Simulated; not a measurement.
# Be2Ge: a single-point run

Wanted: a converged single-point run for Be2Ge, and a check of what comes out. The structure is shown as the input types it. The cell is built on a prototype (antifluorite) and needn't be the phase found in nature.

Program: an electronic-structure code. Level of theory: density functional or hybrid calculation with the settings of its input, plane waves (as first typed). These are calculated values, not measurements.

### Step 1. The system as given

It takes space group Fm-3m (No. 225, cubic). Conventional cell: a = 5.357 Å, b = 5.357 Å, c = 5.357 Å, α = 90.00°, β = 90.00°, γ = 90.00°. Ge (site symmetry m-3m) has 8 Be at 2.32 Å as nearest neighbours. Around Be (site symmetry -43m) lie 4 Ge at 2.32 Å.

Structure file:

```
Ge Be
1.0
     0.00000    2.67830    2.67830
     2.67830    0.00000    2.67830
     2.67830    2.67830    0.00000
Ge Be
1 2
Direct
  0.00000 0.00000 0.00000
  0.25000 0.25000 0.25000
  0.75000 0.75000 0.75000
```

### Step 2. Running it

The input, input.yaml:

```yaml
crystal:
  lattice:
    - [0.0, 2.6783040144, 2.6783040144]
    - [2.6783040144, 0.0, 2.6783040144]
    - [2.6783040144, 2.6783040144, 0.0]
  atoms:
    - { symbol: Ge, position: [0.0, 0.0, 0.0] }
    - { symbol: Be, position: [0.25, 0.25, 0.25] }
    - { symbol: Be, position: [0.75, 0.75, 0.75] }
kpoints:
  mp_grid: { grid: [6, 6, 6] }
hamiltonian:
  xc: pbesol
scf:
  occupations: { method: fermi_dirac, width: 0.02 }
  n_extra_bands: 4
  mixing: { beta: -0.3 }
  max_iter: 85
output:
  forces: true
  stress: true
  eigenvalues: true
```

Launch:

```bash
$ dft run input.yaml --threads 4 --pin off --max-ram 3686MiB --backend cpu --events-out ev --progress --plain --runs-dir out
```

Q: Will this input give a usable result? If not, why, and what should change?

Nothing was computed: the input was turned down at the start. The line that matters: «invalid value for `scf.mixing.beta`: must be finite and in (0, 1]; got -0.3»

Look at the input: scf.mixing.beta is -0.3. The program checks this value's range before starting, and it fails the check.

Fix: delete scf.mixing.beta (the default then holds).

The run behind this (3 atoms in its input) lasted 0.04 s of wall time on 4 threads (processor not recorded). The program was a development build.
